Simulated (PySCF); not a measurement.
# H14O7Ra (Ra(H2O)72+): the cost of one run

Method: r2SCAN, Ra CRENBL with ECP78, O def2-SVP, H def2-SVP; scalar-relativistic core potentials, no spin–orbit coupling; program: PySCF 2.14.0.

4 further runs of the same task are left out: 1 for a known fault of the program, 3 that didn't finish.

## (1) The starting structure

22 atoms, charge 2, spin multiplicity 1.

Bond lengths: Ra1–O2 2.850 Å, Ra1–O5 2.850 Å, Ra1–O8 2.850 Å, Ra1–O11 2.850 Å, Ra1–O14 2.850 Å, Ra1–O17 2.850 Å, Ra1–O20 2.850 Å, O2–H3 0.970 Å, O2–H4 0.970 Å, O5–H6 0.970 Å, O5–H7 0.970 Å, O8–H9 0.970 Å, O8–H10 0.970 Å, O11–H12 0.970 Å, O11–H13 0.970 Å, O14–H15 0.970 Å, O14–H16 0.970 Å, O17–H18 0.970 Å and more. Angles: O2–Ra1–O5 180.0°, O2–Ra1–O8 90.0°, O2–Ra1–O11 90.0°, O2–Ra1–O14 90.0°, O2–Ra1–O17 90.0°, O2–Ra1–O20 90.0°, O5–Ra1–O8 90.0°, O5–Ra1–O11 90.0°, O5–Ra1–O14 90.0°, O5–Ra1–O17 90.0°, O5–Ra1–O20 90.0°, O8–Ra1–O11 72.0°, O8–Ra1–O14 144.0°, O8–Ra1–O17 144.0°, O8–Ra1–O20 72.0°, O11–Ra1–O14 72.0°, O11–Ra1–O17 144.0°, O11–Ra1–O20 144.0° and more.

Geometry (Å):

```xyz
22

Ra    0.0000    0.0000    0.0000
O     0.0000    0.0000    2.8500
H     0.7700    0.0000    3.4400
H    -0.7700    0.0000    3.4400
O     0.0000    0.0000   -2.8500
H     0.7700    0.0000   -3.4400
H    -0.7700    0.0000   -3.4400
O     2.8500    0.0000    0.0000
H     3.4400    0.0000    0.7700
H     3.4400    0.0000   -0.7700
O     0.8807    2.7105    0.0000
H     1.0630    3.2716    0.7700
H     1.0630    3.2716   -0.7700
O    -2.3057    1.6752    0.0000
H    -2.7830    2.0220    0.7700
H    -2.7830    2.0220   -0.7700
O    -2.3057   -1.6752    0.0000
H    -2.7830   -2.0220    0.7700
H    -2.7830   -2.0220   -0.7700
O     0.8807   -2.7105    0.0000
H     1.0630   -3.2716    0.7700
H     1.0630   -3.2716   -0.7700
```

Formal oxidation states: Ra +2.

## (2) SCF at the start, singlet

Input file run.py (the lines that set the calculation):

```python
mol = gto.M(atom='''
Ra     0.00000     0.00000     0.00000
O      0.00000     0.00000     2.85000
H      0.77000     0.00000     3.44000
H     -0.77000     0.00000     3.44000
O      0.00000     0.00000    -2.85000
H      0.77000     0.00000    -3.44000
H     -0.77000     0.00000    -3.44000
O      2.85000     0.00000     0.00000
H      3.44000     0.00000     0.77000
H      3.44000     0.00000    -0.77000
O      0.88070     2.71050     0.00000
H      1.06300     3.27160     0.77000
H      1.06300     3.27160    -0.77000
O     -2.30570     1.67520     0.00000
H     -2.78300     2.02200     0.77000
H     -2.78300     2.02200    -0.77000
O     -2.30570    -1.67520     0.00000
H     -2.78300    -2.02200     0.77000
H     -2.78300    -2.02200    -0.77000
O      0.88070    -2.71050     0.00000
H      1.06300    -3.27160     0.77000
H      1.06300    -3.27160    -0.77000''',
    basis={'Ra': 'CRENBL', 'O': 'def2-SVP', 'H': 'def2-SVP'},
    ecp={'Ra': 'CRENBL'},
    charge=2, spin=0)
mf = dft.RKS(mol, xc='R2SCAN')
mf.grids.atom_grid = (50, 194)
mf = mf.density_fit()  # fitting sets: Ra AutoAux, O def2-universal-JKFIT, H def2-universal-JKFIT
mf.conv_tol = 1e-08; mf.max_cycle = 55
mf.kernel(dm0)  # dm0: free metal ions and neutral atoms
```

Command:

```console
> OMP_NUM_THREADS=4 python run.py
```

Q: Estimate wall time and peak memory on 4 threads of Intel Xeon Platinum 8488C (Sapphire Rapids), shared host.

About 12 s, with a peak of 1.4 GiB.
